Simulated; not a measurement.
# Mg started on a Nb site and Mg started on a Nb site in perovskite KNbO3, 40 atoms, charge 0

Aim: let the atoms about the defect relax, then read the frontier levels by PBEsol and r²SCAN.

Program: an electronic-structure code, PAW, plane waves. These are calculated values, not measurements.

## 1. Starting point

40 atoms (8 K, 2 Mg, 6 Nb, 24 O); a = 7.973 Å, b = 7.973 Å, c = 7.973 Å, α = 90.00°, β = 90.00°, γ = 90.00°. All atoms were shaken off their sites by about 0.02 Å along each axis. Defect site 1: (0.250, 0.250, 0.250). Defect site 2: (0.750, 0.750, 0.750).

Plan of the steps: (2) PBEsol relaxation at the single k point (¼, ¼, ¼), on 8 threads of Intel Xeon Platinum 8259CL at 2.50GHz; (3) r²SCAN single point at the single k point (¼, ¼, ¼), on 8 threads of Intel Xeon Platinum 8259CL at 2.50GHz.

## 2. Relaxation of the positions (PBEsol)

in.yaml reads:

```yaml
crystal:
  lattice:
    - [7.972960, 0.000000, 0.000000]
    - [0.000000, 7.972960, 0.000000]
    - [0.000000, 0.000000, 7.972960]
  atoms:
    - { symbol: K, position: [0.999585, 0.003366, 0.998933] }
    - { symbol: K, position: [0.001682, 0.999892, 0.502760] }
    - { symbol: K, position: [0.997575, 0.500554, 0.999024] }
    - { symbol: K, position: [0.999344, 0.500212, 0.499764] }
    - { symbol: K, position: [0.497428, 0.000199, 0.998859] }
    - { symbol: K, position: [0.497171, 0.998912, 0.496493] }
    - { symbol: K, position: [0.499004, 0.502442, 0.002053] }
    - { symbol: K, position: [0.503017, 0.499144, 0.497346] }
    - { symbol: Mg, position: [0.246670, 0.251536, 0.247642] }
    - { symbol: Mg, position: [0.749691, 0.747479, 0.747860] }
    - { symbol: Nb, position: [0.248517, 0.246956, 0.753975] }
    - { symbol: Nb, position: [0.252854, 0.748215, 0.247581] }
    - { symbol: Nb, position: [0.250509, 0.750539, 0.748386] }
    - { symbol: Nb, position: [0.746221, 0.248956, 0.246565] }
    - { symbol: Nb, position: [0.749390, 0.254481, 0.750946] }
    - { symbol: Nb, position: [0.751172, 0.748260, 0.252092] }
    - { symbol: O, position: [0.245200, 0.248846, 0.999097] }
    - { symbol: O, position: [0.251758, 0.248159, 0.496943] }
    - { symbol: O, position: [0.247826, 0.748452, 0.998585] }
    - { symbol: O, position: [0.249770, 0.752259, 0.498857] }
    - { symbol: O, position: [0.745140, 0.253762, 0.001580] }
    - { symbol: O, position: [0.751514, 0.253812, 0.499655] }
    - { symbol: O, position: [0.752133, 0.752880, 0.997262] }
    - { symbol: O, position: [0.749335, 0.748241, 0.501778] }
    - { symbol: O, position: [0.000013, 0.249170, 0.251079] }
    - { symbol: O, position: [0.996125, 0.246099, 0.747816] }
    - { symbol: O, position: [0.997412, 0.751261, 0.248535] }
    - { symbol: O, position: [0.000886, 0.750247, 0.749750] }
    - { symbol: O, position: [0.501422, 0.250514, 0.249352] }
    - { symbol: O, position: [0.496364, 0.247043, 0.746344] }
    - { symbol: O, position: [0.501388, 0.756036, 0.250956] }
    - { symbol: O, position: [0.500310, 0.749137, 0.749573] }
    - { symbol: O, position: [0.248626, 0.997446, 0.249159] }
    - { symbol: O, position: [0.247709, 0.999656, 0.750044] }
    - { symbol: O, position: [0.248243, 0.501960, 0.253235] }
    - { symbol: O, position: [0.250679, 0.498661, 0.750318] }
    - { symbol: O, position: [0.750062, 0.998515, 0.248218] }
    - { symbol: O, position: [0.750059, 0.997691, 0.748424] }
    - { symbol: O, position: [0.749859, 0.497580, 0.251948] }
    - { symbol: O, position: [0.751860, 0.499835, 0.752212] }
  symmetry: { detect: false }
kpoints:
  mp_grid: { grid: [1, 1, 1], shift: [0.25, 0.25, 0.25] }
hamiltonian:
  xc: pbesol
scf:
  occupations: { method: fermi_dirac, width: 0.01 }
relax:
  f_tol: 0.03
  max_steps: 80
  escape_saddle: false
  adjacent_minimum: "off"
output:
  forces: true
  eigenvalues: true
  populations: true
  write_density: true
  write_potential: true
  elf: true
  volumetric_format: npy
```

Run with:

```
$ dft run in.yaml --threads 8 --pin off --max-ram 13300MiB --runs-dir r --events-out ev --progress --plain
```

Standard output (excerpt; [...] marks lines left out):

```text
Pseudopotentials: kind: paw
Functional definition: PBEsol
[...]
Crystal: 40 atoms, lattice volume = 506.826 Å³
Basis set: ecut = 420 eV, 9843 PW (Γ), exchange–correlation on 108×108×108 points (8 copies of the dense FFT grid, shifted against one another)
Bands: 197, of which v1, the nominal top of the filled ones, is band 157 counted from 1 (156 counted from 0)
Symmetry: 1 space group operations
k-points: 1
[...]
SCF iter   1: F=—  HF=-56411.433242 eV  |F-HF|=—  |Δ(HF+E_count)|=         —  Δρ=2.17e-2  dr2=2.46e0  ethr=1.77e-3  ⟨swp⟩=6.0  Hψ=829  notcnv=0  defer=1
[...]
SCF iter  12: F=-56410.985489 eV  HF=-56410.985499 eV  |F-HF|=1.01e-5  |Δ(HF+E_count)|=   1.73e-6  Δρ=3.85e-5  dr2=1.10e-5  ethr=7.17e-9  ⟨swp⟩=16.0  Hψ=1752  notcnv=0
[...]
relax step   1: F+E_penalty+E_count = -56410.98548904 eV  Δ(F+E_penalty+E_count) = +0.000e0 eV  max|allowed force component| = 2.049e0 eV/Å  Δτ_max = 0.0000 Å  (12 SCF iters, dr2 threshold 2.25e-5 eV, accepted)
[...]
relax step   4: F+E_penalty+E_count = -56411.76069244 eV  Δ(F+E_penalty+E_count) = -7.832e-3 eV  max|allowed force component| = 5.571e-2 eV/Å  Δτ_max = 0.0505 Å  (21 SCF iters, accepted)
[...]
relax step   5: F+E_penalty+E_count = -56411.76644397 eV  Δ(F+E_penalty+E_count) = -5.752e-3 eV  max|allowed force component| = 1.398e-2 eV/Å  Δτ_max = 0.0227 Å  (19 SCF iters, accepted)
SCF converged after 19 iterations
Free energy (F): -56411.766444 eV
[...]
    - { symbol: O, position: [0.9993760985694088, 0.24884634310197676, 0.7505155668007923] }
    - { symbol: O, position: [0.9994332051915124, 0.750918462567657, 0.24835406450450984] }
[... 5 atoms left out ...]
    - { symbol: O, position: [0.25070493521230175, 0.9920671138341183, 0.25151540456202526] }
    - { symbol: O, position: [0.24837060280581058, 0.9999328214451787, 0.7506019013141013] }
[... 2 atoms left out ...]
    - { symbol: O, position: [0.7504659439294799, 0.9999860399727865, 0.24835767578235485] }
[... 3 atoms left out; the next input holds them all, rounded ...]
--- Löwdin populations: 40 sites ---
  site symbol       q [e]
     0      K      8.2022
     1      K      8.2025
     2      K      8.2026
     3      K      8.2025
     4      K      8.2026
     5      K      8.2025
     6      K      8.2025
     7      K      8.2021
     8     Mg      8.4030
     9     Mg      8.4030
    10     Nb     11.5817
    11     Nb     11.5817
    12     Nb     11.5816
    13     Nb     11.5816
    14     Nb     11.5817
    15     Nb     11.5816
    16      O      6.7483
    17      O      6.7475
    18      O      6.6211
    19      O      6.6213
    20      O      6.6211
    21      O      6.6214
    22      O      6.7473
    23      O      6.7485
    24      O      6.7475
    25      O      6.6211
    26      O      6.6213
    27      O      6.7485
    28      O      6.7485
    29      O      6.6214
    30      O      6.6212
    31      O      6.7474
    32      O      6.7480
    33      O      6.6210
    34      O      6.7480
    35      O      6.6215
    36      O      6.6213
    37      O      6.7478
    38      O      6.6212
    39      O      6.7481
  spilling = 0.005268 (of n_electrons = 314.000000)
```

Wall time 27 s (8 threads of Intel Xeon Platinum 8259CL at 2.50GHz, shared host); peak memory 0.99 GiB.

Recorded steps of the relaxation:

| accepted step | energy change (eV) | largest force component (eV/Å) | SCF cycles |
| --- | --- | --- | --- |
| 1 | 0.000 | 2.049 | 12 |
| 2 | -0.601 | 0.935 | 15 |
| 3 | -0.767 | 0.112 | 20 |
| 4 | -0.775 | 0.056 | 21 |
| 5 | -0.781 | 0.014 | 19 |

Largest shifts, less the median shift:

| atom | shift (Å) | dx | dy | dz |
| --- | --- | --- | --- | --- |
| O23 | 0.097 | -0.041 | -0.039 | 0.079 |
| O18 | 0.091 | -0.039 | -0.001 | 0.082 |
| O24 | 0.087 | 0.009 | 0.026 | -0.083 |
| O38 | 0.083 | -0.024 | 0.079 | -0.006 |
| O32 | 0.078 | -0.074 | 0.018 | 0.013 |
| O17 | 0.077 | 0.041 | 0.022 | -0.061 |
| O25 | 0.074 | -0.072 | 0.018 | 0.001 |
| O40 | 0.065 | -0.013 | -0.064 | -0.008 |

Neighbours of the placed atom Mg9, before and after:

| atom | before (Å) | after (Å) | own shift (Å) |
| --- | --- | --- | --- |
| O25 | 1.967 | 2.056 | 0.071 |
| O18 | 1.988 | 2.056 | 0.092 |
| O33 | 2.026 | 2.056 | 0.050 |
| O35 | 1.997 | 2.056 | 0.064 |
| O29 | 2.031 | 2.057 | 0.051 |
| O17 | 1.982 | 2.057 | 0.078 |
| K4 | 3.444 | 3.451 | 0.003 |
| K2 | 3.461 | 3.451 | 0.032 |

Some levels are filled in part, so no gap can be read from this run.

Density in a lattice plane of the grid's cell (edges 7.97 and 7.97 Å, at 0.248 of the third edge), which holds Mg and Nb and O.

Ten even steps from ' ' (0.02 e/Å³) to '@' (30.76 e/Å³):
```
          ......                    ..          
                                                
                                                
..        ......        ..        ......        
::..      ......      ..::..      ......      ..
..        ......        ..        ......        
                                                
                                                
          ......                    ..          
          ..::..                  ..::..        
            ..                      ..          
                                                
                                                
..        ..::..        ..        ......      ..
::..      ==@@==      ..::..      ......      ::
..        ..--..        ....      ......        
                                                
                                                
            ..                      ..          
          ..::..                  ..::..        
```
Columns run along the first of these edges and rows up along the second, over one cell in 24 and 20 even steps from the bottom left corner. Atoms in the plane (fractional): Mg at (0.25, 0.25), Nb at (0.25, 0.75), Nb at (0.75, 0.25), Nb at (0.75, 0.75), O at (0.25, 0.99), O at (0.25, 0.51), O at (0.75, 1.00), O at (0.75, 0.50), O at (0.99, 0.25), O at (1.00, 0.75), O at (0.51, 0.25), O at (0.50, 0.75).

ELF in the same plane.

Ten even steps from '0' (0.01) to '9' (0.85):
```
001599799510000599899500
320156775201320145654102
884114541148884114541158
898169896189898169896189
278286068287278286068287
897169896189898179896189
884114541148985114641158
310256764102320145653102
001699799510001599898500
002797379610001797279610
000599998400000599898400
320158984001321135653112
885000000048885114541168
899214441299898269896289
399224142398368276067286
899214441299898269896289
884000000058886114641158
310048984002431135653112
000489998400000489898400
001697379610001697279610
```
Columns run along the first of these edges and rows up along the second, over one cell in 24 and 20 even steps from the bottom left corner. Atoms in the plane (fractional): Mg at (0.25, 0.25), Nb at (0.25, 0.75), Nb at (0.75, 0.25), Nb at (0.75, 0.75), O at (0.25, 0.99), O at (0.25, 0.51), O at (0.75, 1.00), O at (0.75, 0.50), O at (0.99, 0.25), O at (1.00, 0.75), O at (0.51, 0.25), O at (0.50, 0.75).

Both are smooth fields of the valence electrons: close to the nuclei they are not physical.

Outside the cores ELF peaks at 0.88 on the O–Mg line, 0.7 Å from O; 0.88 in the shell around O, 0.7 Å from O.

## 3. r²SCAN single point

in.yaml reads:

```yaml
crystal:
  lattice:
    - [7.972960, 0.000000, 0.000000]
    - [0.000000, 7.972960, 0.000000]
    - [0.000000, 0.000000, 7.972960]
  atoms:
    - { symbol: K, position: [0.999446, 0.999978, 0.999544] }
    - { symbol: K, position: [0.999362, 0.999907, 0.499474] }
    - { symbol: K, position: [0.999450, 0.499935, 0.999439] }
    - { symbol: K, position: [0.999384, 0.499989, 0.499463] }
    - { symbol: K, position: [0.499323, 0.000012, 0.999491] }
    - { symbol: K, position: [0.499427, 0.999985, 0.499424] }
    - { symbol: K, position: [0.499359, 0.499895, 0.999500] }
    - { symbol: K, position: [0.499492, 0.500031, 0.499600] }
    - { symbol: Mg, position: [0.249226, 0.249955, 0.249631] }
    - { symbol: Mg, position: [0.749186, 0.749913, 0.749563] }
    - { symbol: Nb, position: [0.249778, 0.250115, 0.749428] }
    - { symbol: Nb, position: [0.249879, 0.749747, 0.249399] }
    - { symbol: Nb, position: [0.249050, 0.750175, 0.749394] }
    - { symbol: Nb, position: [0.748902, 0.250082, 0.249389] }
    - { symbol: Nb, position: [0.749858, 0.249896, 0.749434] }
    - { symbol: Nb, position: [0.749902, 0.750119, 0.249564] }
    - { symbol: O, position: [0.250755, 0.251738, 0.991655] }
    - { symbol: O, position: [0.247210, 0.248193, 0.507514] }
    - { symbol: O, position: [0.248378, 0.751168, 0.999494] }
    - { symbol: O, position: [0.250559, 0.748916, 0.499501] }
    - { symbol: O, position: [0.750598, 0.248876, 0.999469] }
    - { symbol: O, position: [0.748353, 0.251071, 0.499510] }
    - { symbol: O, position: [0.747357, 0.748189, 0.007428] }
    - { symbol: O, position: [0.750804, 0.751693, 0.491612] }
    - { symbol: O, position: [0.991411, 0.251522, 0.251425] }
    - { symbol: O, position: [0.999376, 0.248846, 0.750516] }
    - { symbol: O, position: [0.999433, 0.750918, 0.248354] }
    - { symbol: O, position: [0.007128, 0.748406, 0.747931] }
    - { symbol: O, position: [0.507167, 0.248261, 0.247824] }
    - { symbol: O, position: [0.499416, 0.250819, 0.748412] }
    - { symbol: O, position: [0.499371, 0.748915, 0.250438] }
    - { symbol: O, position: [0.491360, 0.751579, 0.751425] }
    - { symbol: O, position: [0.250705, 0.992067, 0.251515] }
    - { symbol: O, position: [0.248371, 0.999933, 0.750602] }
    - { symbol: O, position: [0.247473, 0.507846, 0.247862] }
    - { symbol: O, position: [0.250380, 0.499980, 0.748471] }
    - { symbol: O, position: [0.750466, 0.999986, 0.248358] }
    - { symbol: O, position: [0.747417, 0.007799, 0.747959] }
    - { symbol: O, position: [0.748434, 0.499933, 0.250485] }
    - { symbol: O, position: [0.750578, 0.492016, 0.751501] }
  symmetry: { detect: false }
kpoints:
  mp_grid: { grid: [1, 1, 1], shift: [0.25, 0.25, 0.25] }
hamiltonian:
  xc: r2scan
scf:
  occupations: { method: fermi_dirac, width: 0.01 }
output:
  forces: true
  eigenvalues: true
  populations: true
  eigenstates: { kpoints: [[0.25, 0.25, 0.25]], e_range: [-6.0, 6.0], localisation: true }
  write_density: true
  write_potential: true
  elf: true
  volumetric_format: npy
```

Run with:

```
$ dft run in.yaml --threads 8 --pin off --max-ram 13300MiB --runs-dir r --events-out ev --progress --plain
```

Standard output (excerpt; [...] marks lines left out):

```text
[... 1 set-up line as earlier in the session ...]
Functional definition: r2SCAN
[...]
Crystal: 40 atoms, lattice volume = 506.826 Å³
Basis set: ecut = 500 eV, 12965 PW (Γ), exchange–correlation on 240×240×240 points (64 copies of the dense FFT grid, shifted against one another)
Bands: 197, of which v1, the nominal top of the filled ones, is band 157 counted from 1 (156 counted from 0)
[... 1 set-up line as earlier in the session ...]
k-points: 1
[...]
SCF iter   1: F=—  HF=-57251.279529 eV  |F-HF|=—  |Δ(HF+E_count)|=         —  Δρ=1.85e-2  dr2=2.86e0  dr2_τ=1.76e0  ethr=1.77e-3  ⟨swp⟩=6.0  Hψ=781  notcnv=0  defer=2
[...]
SCF iter  17: F=-57251.296812 eV  HF=-57251.296812 eV  |F-HF|=6.41e-8  |Δ(HF+E_count)|=   1.83e-9  Δρ=3.11e-6  dr2=7.32e-8  dr2_τ=1.23e-9  ethr=3.18e-11  ⟨swp⟩=17.0  Hψ=1483  notcnv=0
[...]
NSCF: frozen V_eff on 1 k-points
SCF converged after 17 iterations
Free energy (F): -57251.296812 eV
[...]
     0      K      8.1901
     1      K      8.1901
     2      K      8.1901
     3      K      8.1900
     4      K      8.1901
     5      K      8.1901
     6      K      8.1901
     7      K      8.1900
     8     Mg      8.3736
     9     Mg      8.3736
    10     Nb     11.4337
    11     Nb     11.4336
    12     Nb     11.4336
    13     Nb     11.4336
    14     Nb     11.4336
    15     Nb     11.4336
    16      O      6.7885
    17      O      6.7878
    18      O      6.6743
    19      O      6.6745
    20      O      6.6742
    21      O      6.6745
    22      O      6.7875
    23      O      6.7888
    24      O      6.7875
    25      O      6.6742
    26      O      6.6745
    27      O      6.7888
    28      O      6.7889
    29      O      6.6745
    30      O      6.6743
    31      O      6.7875
    32      O      6.7881
    33      O      6.6741
    34      O      6.7882
    35      O      6.6746
    36      O      6.6745
    37      O      6.7880
    38      O      6.6743
    39      O      6.7884
  spilling = 0.005032 (of n_electrons = 314.000000)
```

It took 18 s on 8 threads of Intel Xeon Platinum 8259CL at 2.50GHz, shared host; peak memory 1.8 GiB.

Levels at the Fermi energy are partly filled, so no gap is read here.

The largest force by r²SCAN is 0.11 eV/Å, on O18: the geometry is not this level's minimum.

## 4. Results

```
             level                  time
PBEsol, relaxation  27 s (8 CPU threads)
            r²SCAN  18 s (8 CPU threads)
```

```
     quantity                             value
   relaxation  5 recorded steps, 0.78 eV gained
largest shift                      0.10 Å (O23)
```

**What this shows.** No level run gives a gap: levels at the Fermi energy are partly filled. The relaxation lowers the energy by 0.78 eV; the largest shift is 0.10 Å (O23).
